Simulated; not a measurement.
# GaF3: one candidate of a structure search, part 3 of 4

The task: take a trial cell of GaF3 to zero force and stress, then test the end with a random kick.

DFT PBE, scalar-relativistic, plane waves, PAW. Earlier steps stand in the parts before.

**7. Kicked and relaxed without symmetry**

Atoms are moved at random (σ = 0.1 Å a coordinate) and the cell is strained at random (σ = 1.5 % a component).

Input file input.yaml:

```yaml
crystal:
  lattice:
    - [3.2587099077, 0.0059669143, -0.0381208033]
    - [0.0059669143, 3.1478802154, -0.0359966261]
    - [-0.156136624, -0.1474363391, 13.2014830359]
  atoms:
    - { symbol: Ga, position: [0.0180807616, 0.0433806499, 0.2365558697] }
    - { symbol: Ga, position: [-0.0566935522, -0.0054795882, 0.7457551064] }
    - { symbol: F, position: [0.0140449172, 0.9633650379, 0.3780399055] }
    - { symbol: F, position: [-0.0019355572, 1.0288854197, 0.8677791435] }
    - { symbol: F, position: [-0.014495547, 0.0061781427, 0.1387128395] }
    - { symbol: F, position: [-0.0261578167, 0.0130645944, 0.6209621834] }
    - { symbol: F, position: [0.5386295089, 0.5097175296, 0.2639730482] }
    - { symbol: F, position: [0.5285272854, 0.4408882139, 0.7482219038] }
basis:
  ecutwfc: 420
kpoints:
  mp_grid: { grid: [4, 4, 1] }
hamiltonian:
  xc: pbe
scf:
  occupations: { method: gaussian, width: 0.1 }
  lower_state_search: "off"
output:
  forces: true
  stress: true
  eigenvalues: true
relax:
  adjacent_minimum: "off"
  f_tol: 0.025
  max_steps: 60
  cell: { stress_tol: 0.25 }
```

The run is started by

```sh
$ dft run input.yaml --threads 1 --pin off --max-ram 2048MiB --backend cpu --events-out ev --progress --plain --runs-dir out
```

The program printed:

```text
Warning: RAYON_NUM_THREADS=1 ignored (pool sized by the plan → 1); use --threads N
Engine: dft, aarch64-unknown-linux-gnu
Pseudopotentials: kind: paw
Pseudopotential: Ga, paw, valence charge 13, recommended cutoff 420 eV (normal), Ga.paw
Pseudopotential: F, paw, valence charge 7, recommended cutoff 420 eV (normal), F.paw
Functional definition: PBE
  parameter kappa = 0.804
  parameter beta = 0.06672455060314922
  exchange = pbe_x(kappa = kappa, mu = beta*pi^2/3)
  correlation = pbe_c(beta = beta)
Crystal: 8 atoms, lattice volume = 135.385 Å³
Basis set: ecut = 420 eV, 2679 PW (Γ), exchange–correlation on 48×48×180 points (8 copies of the dense FFT grid, shifted against one another)
Bands: 42, of which v1, the nominal top of the filled ones, is band 34 counted from 1 (33 counted from 0)
Symmetry: 1 space group operations
Space group: P1 (ITA 1), of the structure as read, at distance tolerance 5.1e-5 Å
k-points: 10 of 16 (time reversal used)
Non-local potential: Ga, projectors of the file, l = 0: 2, l = 1: 2, l = 2: 3, l = 3: 1
Non-local potential: F, projectors of the file, l = 0: 2, l = 1: 2, l = 2: 1
PAW form: soft (Blöchl's): semilocal exchange-correlation on the pseudo side does not see the compensation charge
PAW one-centre angular grid: Ga, 590 points (default); XC on 64 Gauss nodes
PAW one-centre angular grid: F, 110 points (default); XC on 64 Gauss nodes
Initial density: superposition of atomic densities (neutral atoms: chi_scale 0, normalization atom), corrected by the library's trained network
Initial wavefunctions: pseudopotential atomic-orbital guess
Functional: x = pbe(κ = 0.804, μ = 0.2195149727645171), c = pbe(β = 0.06672455060314922)
SCF iter   1: F=—  HF=-12409.654941 eV  |F-HF|=—  |Δ(HF+E_count)|=         —  Δρ=9.75e-3  dr2=1.61e-1  ethr=1.77e-3  ⟨swp⟩=5.5  Hψ=1783  notcnv=0  defer=4
preconditioner: auto → Resta (q_TF=auto, 2.432 Å⁻¹)  ε∞=3.1  [insulator: Δε(μ)=2.610 eV  Ē_g=18.221 eV  σ=0.100 eV  W_gap=1.00  n_scr=36 (ndim 8)  ℏωp=26.3 eV  f_vac=0.352  D(μ)=0.00/eV (n_scr^D=0)  ε∞_Penn≈3.1  vacuum switching on, ρ_ref=2.4e-2 e/Å³]
SCF iter   2: F=—  HF=-12409.618601 eV  |F-HF|=—  |Δ(HF+E_count)|=   3.63e-2  Δρ=4.87e-3  dr2=2.23e-2  ethr=2.36e-4  ⟨swp⟩=2.2  Hψ=897  notcnv=0  defer=25
SCF iter   3: F=—  HF=-12409.613503 eV  |F-HF|=—  |Δ(HF+E_count)|=   5.10e-3  Δρ=1.59e-3  dr2=6.68e-3  ethr=3.28e-5  ⟨swp⟩=2.1  Hψ=611  notcnv=0  defer=25
SCF iter   4: F=—  HF=-12409.611685 eV  |F-HF|=—  |Δ(HF+E_count)|=   1.82e-3  Δρ=9.47e-4  dr2=7.85e-4  ethr=9.82e-6  ⟨swp⟩=2.0  Hψ=747  notcnv=0  defer=25
SCF iter   5: F=—  HF=-12409.611558 eV  |F-HF|=—  |Δ(HF+E_count)|=   1.27e-4  Δρ=3.41e-4  dr2=1.03e-4  ethr=1.15e-6  ⟨swp⟩=2.0  Hψ=792  notcnv=0  defer=25
SCF iter   6: F=—  HF=-12409.611560 eV  |F-HF|=—  |Δ(HF+E_count)|=   2.08e-6  Δρ=1.76e-4  dr2=2.71e-5  ethr=1.52e-7  ⟨swp⟩=2.0  Hψ=685  notcnv=0  defer=25
SCF iter   7: F=—  HF=-12409.611542 eV  |F-HF|=—  |Δ(HF+E_count)|=   1.80e-5  Δρ=3.27e-5  dr2=9.96e-7  ethr=3.99e-8  ⟨swp⟩=2.0  Hψ=735  notcnv=0  defer=25
SCF iter   8: F=—  HF=-12409.611543 eV  |F-HF|=—  |Δ(HF+E_count)|=   6.81e-7  Δρ=1.49e-5  dr2=2.11e-7  ethr=1.46e-9  ⟨swp⟩=2.0  Hψ=707  notcnv=0  defer=25
SCF iter   9: F=-12409.611543 eV  HF=-12409.611543 eV  |F-HF|=1.93e-8  |Δ(HF+E_count)|=   5.20e-8  Δρ=5.38e-6  dr2=3.02e-8  ethr=1.47e-10  ⟨swp⟩=11.8  Hψ=2169  notcnv=0
SCF 1 converged in 9 iterations: F = -12409.611543 eV  dr2 = 3.02e-8
relax step   1: F+E_penalty+E_count = -12409.61154260 eV  Δ(F+E_penalty+E_count) = +0.000e0 eV  max|allowed force component| = 4.988e1 eV/Å  Δτ_max = 0.0000 Å  P = +26.329 GPa  Ω = 135.385 Å³  (9 SCF iters, dr2 threshold 1.00e-7 eV, accepted)
[... from here on, the SCF cycles and remarks between the steps are left out ...]
relax step   2: F+E_penalty+E_count = -12415.98021425 eV  Δ(F+E_penalty+E_count) = -6.369e0 eV  max|allowed force component| = 1.184e1 eV/Å  Δτ_max = 0.1545 Å  P = +5.249 GPa  Ω = 139.402 Å³  energy of the carried Pulay correction = -1.761e-2 eV  (9 SCF iters, dr2 threshold 8.00e-7 eV, accepted)
relax step   3: F+E_penalty+E_count = -12416.75334574 eV  Δ(F+E_penalty+E_count) = -7.731e-1 eV  max|allowed force component| = 2.861e0 eV/Å  Δτ_max = 0.1966 Å  P = -0.341 GPa  Ω = 146.367 Å³  energy of the carried Pulay correction = -4.697e-2 eV  (8 SCF iters, dr2 threshold 8.00e-7 eV, accepted)
relax step   4: F+E_penalty+E_count = -12417.26762497 eV  Δ(F+E_penalty+E_count) = -5.143e-1 eV  max|allowed force component| = 1.114e0 eV/Å  Δτ_max = 0.2000 Å  P = -0.713 GPa  Ω = 143.655 Å³  energy of the carried Pulay correction = -3.571e-2 eV  (8 SCF iters, dr2 threshold 8.00e-7 eV, accepted)
relax step   5: F+E_penalty+E_count = -12417.50596318 eV  Δ(F+E_penalty+E_count) = -2.383e-1 eV  max|allowed force component| = 1.234e0 eV/Å  Δτ_max = 0.1385 Å  P = -0.930 GPa  Ω = 140.597 Å³  energy of the carried Pulay correction = -2.276e-2 eV  (8 SCF iters, dr2 threshold 8.00e-7 eV, accepted)
relax step   6: F+E_penalty+E_count = -12417.85553730 eV  Δ(F+E_penalty+E_count) = -3.496e-1 eV  max|allowed force component| = 8.055e-1 eV/Å  Δτ_max = 0.1778 Å  P = -1.872 GPa  Ω = 139.532 Å³  energy of the carried Pulay correction = -1.817e-2 eV  (9 SCF iters, dr2 threshold 8.00e-7 eV, accepted)
relax step   7: F+E_penalty+E_count = -12418.02132296 eV  Δ(F+E_penalty+E_count) = -1.658e-1 eV  max|allowed force component| = 6.005e-1 eV/Å  Δτ_max = 0.2000 Å  P = -2.035 GPa  Ω = 142.764 Å³  energy of the carried Pulay correction = -3.196e-2 eV  (9 SCF iters, dr2 threshold 8.00e-7 eV, accepted)
relax step   8: F+E_penalty+E_count = -12418.19230911 eV  Δ(F+E_penalty+E_count) = -1.710e-1 eV  max|allowed force component| = 5.693e-1 eV/Å  Δτ_max = 0.2000 Å  P = +1.356 GPa  Ω = 136.974 Å³  energy of the carried Pulay correction = -7.031e-3 eV  (9 SCF iters, dr2 threshold 8.00e-7 eV, accepted)
relax step   9: F+E_penalty+E_count = -12418.10253739 eV  Δ(F+E_penalty+E_count) = +8.977e-2 eV  max|allowed force component| = 1.757e0 eV/Å  Δτ_max = 0.1617 Å  P = +2.521 GPa  Ω = 136.843 Å³  energy of the carried Pulay correction = -6.453e-3 eV  (8 SCF iters, dr2 threshold 8.00e-7 eV, rejected (line search))
relax step  10: F+E_penalty+E_count = -12418.30741173 eV  Δ(F+E_penalty+E_count) = -1.151e-1 eV  max|allowed force component| = 3.794e-1 eV/Å  Δτ_max = 0.0808 Å  P = +0.653 GPa  Ω = 137.463 Å³  energy of the carried Pulay correction = -9.176e-3 eV  (12 SCF iters, accepted)
relax step  11: F+E_penalty+E_count = -12418.37894745 eV  Δ(F+E_penalty+E_count) = -7.154e-2 eV  max|allowed force component| = 1.861e-1 eV/Å  Δτ_max = 0.1000 Å  P = +0.244 GPa  Ω = 137.079 Å³  energy of the carried Pulay correction = -7.493e-3 eV  (7 SCF iters, dr2 threshold 8.00e-7 eV, accepted)
relax step  12: F+E_penalty+E_count = -12418.38440705 eV  Δ(F+E_penalty+E_count) = -5.460e-3 eV  max|allowed force component| = 1.211e-1 eV/Å  Δτ_max = 0.1052 Å  P = +0.057 GPa  Ω = 137.163 Å³  energy of the carried Pulay correction = -7.861e-3 eV  (7 SCF iters, dr2 threshold 8.00e-7 eV, accepted)
relax step  13: F+E_penalty+E_count = -12418.40031683 eV  Δ(F+E_penalty+E_count) = -1.591e-2 eV  max|allowed force component| = 1.430e-2 eV/Å  Δτ_max = 0.0808 Å  P = +0.130 GPa  Ω = 135.798 Å³  energy of the carried Pulay correction = -1.838e-3 eV  (7 SCF iters, dr2 threshold 8.00e-7 eV, accepted)
relax step  14: F+E_penalty+E_count = -12418.39923662 eV  Δ(F+E_penalty+E_count) = +1.080e-3 eV  max|allowed force component| = 8.850e-3 eV/Å  Δτ_max = 0.0288 Å  P = -0.067 GPa  Ω = 136.176 Å³  energy of the carried Pulay correction = -3.510e-3 eV  (7 SCF iters, dr2 threshold 1.66e-7 eV, accepted)
relax step  15: F+E_penalty+E_count = -12418.39888628 eV  Δ(F+E_penalty+E_count) = +3.503e-4 eV  max|allowed force component| = 7.545e-2 eV/Å  Δτ_max = 0.0410 Å  P = +0.091 GPa  Ω = 136.305 Å³  energy of the carried Pulay correction = -4.080e-3 eV  (9 SCF iters, accepted)
relax step  16: F+E_penalty+E_count = -12418.39793094 eV  Δ(F+E_penalty+E_count) = +9.553e-4 eV  max|allowed force component| = 6.480e-2 eV/Å  Δτ_max = 0.0883 Å  P = -0.003 GPa  Ω = 136.634 Å³  energy of the carried Pulay correction = -5.535e-3 eV  (7 SCF iters, dr2 threshold 3.56e-7 eV, accepted)
relax step  17: F+E_penalty+E_count = -12418.39855003 eV  Δ(F+E_penalty+E_count) = -6.191e-4 eV  max|allowed force component| = 5.223e-2 eV/Å  Δτ_max = 0.0595 Å  P = -0.073 GPa  Ω = 136.685 Å³  energy of the carried Pulay correction = -5.757e-3 eV  (7 SCF iters, dr2 threshold 2.62e-7 eV, accepted)
relax step  18: F+E_penalty+E_count = -12418.40232980 eV  Δ(F+E_penalty+E_count) = -3.780e-3 eV  max|allowed force component| = 2.540e-2 eV/Å  Δτ_max = 0.1850 Å  P = -0.082 GPa  Ω = 136.205 Å³  energy of the carried Pulay correction = -3.638e-3 eV  (9 SCF iters, dr2 threshold 1.70e-7 eV, accepted)
relax step  19: F+E_penalty+E_count = -12418.40706179 eV  Δ(F+E_penalty+E_count) = -4.732e-3 eV  max|allowed force component| = 5.380e-2 eV/Å  Δτ_max = 0.1837 Å  P = -0.067 GPa  Ω = 135.380 Å³  energy of the carried Pulay correction = +1.991e-5 eV  (10 SCF iters, dr2 threshold 4.03e-8 eV, accepted)
relax step  20: F+E_penalty+E_count = -12418.41314184 eV  Δ(F+E_penalty+E_count) = -6.080e-3 eV  max|allowed force component| = 8.332e-2 eV/Å  Δτ_max = 0.0938 Å  P = +0.002 GPa  Ω = 134.344 Å³  energy of the carried Pulay correction = +4.651e-3 eV  (8 SCF iters, dr2 threshold 1.81e-7 eV, accepted)
relax step  21: F+E_penalty+E_count = -12418.42290527 eV  Δ(F+E_penalty+E_count) = -9.763e-3 eV  max|allowed force component| = 6.294e-2 eV/Å  Δτ_max = 0.1947 Å  P = +0.027 GPa  Ω = 132.765 Å³  energy of the carried Pulay correction = +1.177e-2 eV  (9 SCF iters, dr2 threshold 4.34e-7 eV, accepted)
relax step  22: F+E_penalty+E_count = -12418.42971442 eV  Δ(F+E_penalty+E_count) = -6.809e-3 eV  max|allowed force component| = 2.817e-2 eV/Å  Δτ_max = 0.1368 Å  P = +0.067 GPa  Ω = 131.539 Å³  energy of the carried Pulay correction = +1.736e-2 eV  (9 SCF iters, dr2 threshold 2.48e-7 eV, accepted)
relax step  23: F+E_penalty+E_count = -12418.43073440 eV  Δ(F+E_penalty+E_count) = -1.020e-3 eV  max|allowed force component| = 2.148e-2 eV/Å  Δτ_max = 0.0499 Å  P = -0.033 GPa  Ω = 131.461 Å³  energy of the carried Pulay correction = +1.772e-2 eV  (8 SCF iters, dr2 threshold 4.96e-8 eV, accepted)
relax step  24: F+E_penalty+E_count = -12418.43134127 eV  Δ(F+E_penalty+E_count) = -6.069e-4 eV  max|allowed force component| = 4.975e-2 eV/Å  Δτ_max = 0.0678 Å  P = -0.002 GPa  Ω = 131.485 Å³  energy of the carried Pulay correction = +1.761e-2 eV  (10 SCF iters, accepted)
relax step  25: F+E_penalty+E_count = -12418.43209272 eV  Δ(F+E_penalty+E_count) = -7.514e-4 eV  max|allowed force component| = 1.745e-2 eV/Å  Δτ_max = 0.0394 Å  P = -0.010 GPa  Ω = 131.404 Å³  energy of the carried Pulay correction = +1.798e-2 eV  (7 SCF iters, dr2 threshold 1.55e-7 eV, accepted)
relax step  26: F+E_penalty+E_count = -12418.43392928 eV  Δ(F+E_penalty+E_count) = -1.837e-3 eV  max|allowed force component| = 2.208e-2 eV/Å  Δτ_max = 0.0746 Å  P = -0.026 GPa  Ω = 131.084 Å³  energy of the carried Pulay correction = +1.945e-2 eV  (10 SCF iters, accepted)
relax step  27: F+E_penalty+E_count = -12418.69676822 eV  Δ(F+E_penalty+E_count) = -2.628e-1 eV  max|allowed force component| = 1.936e-2 eV/Å  Δτ_max = 0.0000 Å  P = +2.179 GPa  Ω = 131.084 Å³  stress off target by 6.46e0 GPa  SCF on the basis re-selected at this cell (its energy is not comparable with the rows above)  (8 SCF iters)
relax step  28: F+E_penalty+E_count = -12418.78970275 eV  Δ(F+E_penalty+E_count) = -9.293e-2 eV  max|allowed force component| = 4.461e-1 eV/Å  Δτ_max = 0.1202 Å  P = -0.029 GPa  Ω = 132.165 Å³  energy of the carried Pulay correction = -3.321e-3 eV  (8 SCF iters, dr2 threshold 8.00e-7 eV, accepted)
relax step  29: F+E_penalty+E_count = -12418.80766310 eV  Δ(F+E_penalty+E_count) = -1.796e-2 eV  max|allowed force component| = 4.418e-2 eV/Å  Δτ_max = 0.1155 Å  P = +0.209 GPa  Ω = 131.868 Å³  energy of the carried Pulay correction = -2.076e-3 eV  (8 SCF iters, dr2 threshold 8.00e-7 eV, accepted)
relax step  30: F+E_penalty+E_count = -12418.80628251 eV  Δ(F+E_penalty+E_count) = +1.381e-3 eV  max|allowed force component| = 6.950e-2 eV/Å  Δτ_max = 0.0590 Å  P = -0.041 GPa  Ω = 132.481 Å³  energy of the carried Pulay correction = -4.348e-3 eV  (8 SCF iters, dr2 threshold 2.88e-7 eV, accepted)
relax step  31: F+E_penalty+E_count = -12418.80710659 eV  Δ(F+E_penalty+E_count) = -8.241e-4 eV  max|allowed force component| = 3.548e-2 eV/Å  Δτ_max = 0.0345 Å  P = -0.062 GPa  Ω = 132.377 Å³  energy of the carried Pulay correction = -3.955e-3 eV  (7 SCF iters, dr2 threshold 3.02e-7 eV, accepted)
relax step  32: F+E_penalty+E_count = -12418.80785987 eV  Δ(F+E_penalty+E_count) = -7.533e-4 eV  max|allowed force component| = 1.189e-2 eV/Å  Δτ_max = 0.0317 Å  P = -0.031 GPa  Ω = 132.252 Å³  energy of the carried Pulay correction = -3.483e-3 eV  (7 SCF iters, dr2 threshold 7.87e-8 eV, accepted)
relax step  33: F+E_penalty+E_count = -12418.82372887 eV  Δ(F+E_penalty+E_count) = -1.587e-2 eV  max|allowed force component| = 1.168e-2 eV/Å  Δτ_max = 0.0000 Å  P = +0.163 GPa  Ω = 132.252 Å³  stress off target by 6.51e-1 GPa  SCF on the basis re-selected at this cell (its energy is not comparable with the rows above)  (6 SCF iters)
relax step  34: F+E_penalty+E_count = -12418.82869888 eV  Δ(F+E_penalty+E_count) = -4.970e-3 eV  max|allowed force component| = 2.766e-2 eV/Å  Δτ_max = 0.0529 Å  P = +0.045 GPa  Ω = 131.521 Å³  energy of the carried Pulay correction = +2.601e-3 eV  (7 SCF iters, dr2 threshold 8.00e-7 eV, accepted)
relax step  35: F+E_penalty+E_count = -12418.83015342 eV  Δ(F+E_penalty+E_count) = -1.455e-3 eV  max|allowed force component| = 1.662e-2 eV/Å  Δτ_max = 0.0157 Å  P = -0.013 GPa  Ω = 131.165 Å³  energy of the carried Pulay correction = +3.827e-3 eV  (7 SCF iters, dr2 threshold 4.78e-8 eV, accepted)
relax step  36: F+E_penalty+E_count = -12418.82700604 eV  Δ(F+E_penalty+E_count) = +3.147e-3 eV  max|allowed force component| = 1.644e-2 eV/Å  Δτ_max = 0.0000 Å  P = -0.017 GPa  Ω = 131.165 Å³  stress off target by 6.65e-2 GPa  SCF on the basis re-selected at this cell (its energy is not comparable with the rows above)  (5 SCF iters)
basis re-selected at this cell: Δ(F+E_penalty+E_count) = +3.147e-3 eV, ΔP = -0.004 GPa vs the last step (what re-selecting the basis moved, of the pressure what is left beyond the Pulay correction that the steps carried, after the strain that the cell walked since its last selection, with what the two solves' SCF thresholds leave and, on support functions, any second-order correction that the steps lacked; it is no measure of the basis error at this ecutwfc). This SCF's stress stands 6.65e-2 GPa from its target on what of the cell is left free (relax.cell.stress_tol is 2.50e-1 GPa) and its largest allowed force component is 1.64e-2 eV/Å (relax.f_tol is 2.50e-2 eV/Å): within both
SCF converged after 5 iterations
Free energy (F): -12418.827006 eV
Harris-Foulkes:  -12418.827006 eV  (|F-HF|=2.67e-9)
Internal energy: -12418.827006 eV  (E = F + TS)
E sigma→0 (E₀):  -12418.827006 eV
Fermi energy:    0.873258 eV
--- Per-component energies (eV) ---
  E_band       = -636.403563
  E_kinetic    = 1463.622508
  E_local      = -10276.508506  (includes V_loc(G=0)·N_el)
  E_nonlocal   = 1310.436644
  E_hartree    = 4422.113567
  E_xc         = -608.052523
  E_vxc        = -718.852378  (∫ρ·V_xc dr)
  E_paw        = -5204.482721  (= ΣΔE_a)
  E_vpaw       = -1259.340362  (= ΣTr[D̂ρ^β])
  E_aug_tail   = 0.012225  (compensation charges beyond the density's cutoff)
  E_ewald      = -3525.968199
  E_smearing   = -0.000000  (= −TS)
  E_closure    = 0.000000  (closes the sum)
  Σ components = -12418.827006   (vs F -12418.827006, Δ=0.00e0)
--- Forces (eV/Å), atoms counted from 1 ---
  atom   1  Ga    -0.00169504     0.01643581    -0.00064780
  atom   2  Ga    -0.00572860    -0.00061756     0.00317267
  atom   3  F      0.00022759    -0.00582990     0.01113101
  atom   4  F      0.00509649    -0.00020411     0.00670685
  atom   5  F      0.00037202    -0.00410776    -0.00729318
  atom   6  F     -0.00120390     0.00018243    -0.01138722
  atom   7  F      0.00122553    -0.00674882    -0.00111688
  atom   8  F      0.00170358     0.00088361    -0.00057808
  max |Σ_I F_I| component: 1.26e-5 eV/Å
--- Stress (GPa, compression-positive) ---
        0.005495      -0.000633       0.015091
       -0.000633       0.005851       0.005423
        0.015091       0.005422      -0.062950
  P = ⅓ Tr σ = -0.0172 GPa (-0.172 kbar)
--- Band table (eV; the first three rows and the last of 10) ---
  k-point 0: bands = ["-23.9842", "-22.0609", "-21.5553", "-21.4326", "-21.1955", "-21.0330", "-13.8604", "-13.7480", "-13.4882", "-13.3972", "-13.3446", "-12.8413", "-12.7084", "-12.6281", "-12.5252", "-12.2293", "-5.9078", "-5.2842", "-5.1727", "-4.6219", "-4.1226", "-4.0046", "-3.5056", "-2.9809", "-2.3647", "-2.0255", "-1.9364", "-1.9230", "-1.6974", "-1.6307", "-1.6211", "-1.6162", "-1.4892", "-1.4645", "2.8171", "3.8266", "7.5619", "8.2790", "9.3800", "9.6648", "12.3553", "12.9783"]
[... 3 lines left out ...]
--- Relaxed structure (33 steps of the walk, 32 accepted, 3 SCFs on fresh bases) ---
  F+E_penalty+E_count = -12418.82700604 eV   max|allowed force component| = 1.644e-2 eV/Å   (the final SCF, on the basis selected at the relaxed cell)
  cell:  # Å, volume = 131.1649 Å³
    - [3.0773676726424126, 0.0008814055218721609, -0.013295694331997017]
    - [-0.0006454477220782509, 3.8566874785071916, -0.018529293022675912]
    - [-0.07181544895774987, -0.13178635668902086, 11.052510025414012]
  atoms:
    - { symbol: Ga, position: [-0.18619405091666094, -0.04111673180457311, 0.24503013329105972] }
    - { symbol: Ga, position: [-0.1883844496893498, 0.20941632529741533, 0.7549492282014053] }
    - { symbol: F, position: [-0.1817165176864095, 0.7385378291201434, 0.38153245218169657] }
    - { symbol: F, position: [0.31536893874878497, 1.2146312768859642, 0.8652842988989767] }
    - { symbol: F, position: [-0.19132069763094686, -0.27444282663844405, 0.10849935795212431] }
    - { symbol: F, position: [0.30744960846550756, 0.20435479239399876, 0.6447114048311647] }
    - { symbol: F, position: [0.3136671964127166, 0.2391977031913218, 0.24511896683786127] }
    - { symbol: F, position: [0.8111299722963577, 0.7094216314541741, 0.75487415780571] }
```

Run time: 3.5 min. Hardware: 1 thread of Arm Neoverse V2, shared host; peak memory 0.35 GiB.

Relaxation path:

| step | energy from step 1 (eV/cell) | largest force component (eV/Å) | pressure (GPa) | volume (Å³) |
| --- | --- | --- | --- | --- |
| 1 | 0.0000 | 49.8831 | 26.33 | 135.38 |
| 2 | -6.3687 | 11.8398 | 5.25 | 139.40 |
| 3 | -7.1418 | 2.8611 | -0.34 | 146.37 |
| 4 | -7.6561 | 1.1143 | -0.71 | 143.66 |
| 5 | -7.8944 | 1.2338 | -0.93 | 140.60 |
| 6 | -8.2440 | 0.8055 | -1.87 | 139.53 |
| 7 | -8.4098 | 0.6005 | -2.04 | 142.76 |
| 8 | -8.5808 | 0.5693 | 1.36 | 136.97 |
| 9 | -8.4910 | 1.7567 | 2.52 | 136.84 |
| 10 | -8.6959 | 0.3794 | 0.65 | 137.46 |
| 11 | -8.7674 | 0.1861 | 0.24 | 137.08 |
| 12 | -8.7729 | 0.1211 | 0.06 | 137.16 |
| 13 | -8.7888 | 0.0143 | 0.13 | 135.80 |
| 14 | -8.7877 | 0.0089 | -0.07 | 136.18 |
| 15 | -8.7873 | 0.0754 | 0.09 | 136.30 |
| 16 | -8.7864 | 0.0648 | 0.00 | 136.63 |
| 17 | -8.7870 | 0.0522 | -0.07 | 136.68 |
| 18 | -8.7908 | 0.0254 | -0.08 | 136.20 |
| 19 | -8.7955 | 0.0538 | -0.07 | 135.38 |
| 20 | -8.8016 | 0.0833 | 0.00 | 134.34 |
| 21 | -8.8114 | 0.0629 | 0.03 | 132.77 |
| 22 | -8.8182 | 0.0282 | 0.07 | 131.54 |
| 23 | -8.8192 | 0.0215 | -0.03 | 131.46 |
| 24 | -8.8198 | 0.0497 | 0.00 | 131.49 |
| 25 | -8.8205 | 0.0174 | -0.01 | 131.40 |
| 26 | -8.8224 | 0.0221 | -0.03 | 131.08 |
| 27 | -9.0852 | 0.0194 | 2.18 | 131.08 |
| 28 | -9.1782 | 0.4461 | -0.03 | 132.17 |
| 29 | -9.1961 | 0.0442 | 0.21 | 131.87 |
| 30 | -9.1947 | 0.0695 | -0.04 | 132.48 |
| 31 | -9.1956 | 0.0355 | -0.06 | 132.38 |
| 32 | -9.1963 | 0.0119 | -0.03 | 132.25 |
| 33 | -9.2122 | 0.0117 | 0.16 | 132.25 |
| 34 | -9.2172 | 0.0277 | 0.05 | 131.52 |
| 35 | -9.2186 | 0.0166 | -0.01 | 131.16 |
| 36 | -9.2155 | 0.0164 | -0.02 | 131.16 |

Step 1 is the start. Steps 27, 33, 36 each repeat the geometry before them on a plane-wave basis chosen anew, so the energy can jump there without any move. Step 9 was tried and not accepted.

|  | before | after | change |
| --- | --- | --- | --- |
| a (Å) | 3.259 | 3.077 | -5.6 % |
| b (Å) | 3.148 | 3.857 | +22.5 % |
| c (Å) | 13.203 | 11.054 | -16.3 % |
| α (°) | 91.30 | 90.96 | -0.4 % |
| β (°) | 91.35 | 90.62 | -0.8 % |
| γ (°) | 89.78 | 89.99 | +0.2 % |
| volume (Å³/atom) | 16.92 | 16.40 | -3.1 % |
| shortest distance (Å) | 1.296 | 1.744 | +34.5 % |
| space group (0.01 Å) | P1 | P1 | same |

Against the unmoved cell on the same mesh the energy changed by -262.1 meV/atom and the volume by -2.3 %. At a tolerance of 0.1 Å, which suits this loose relaxation, its space group is P1. The end is relaxed again on a finer mesh, to see whether the gain is real.

(Part 3 of 4 ends here.)
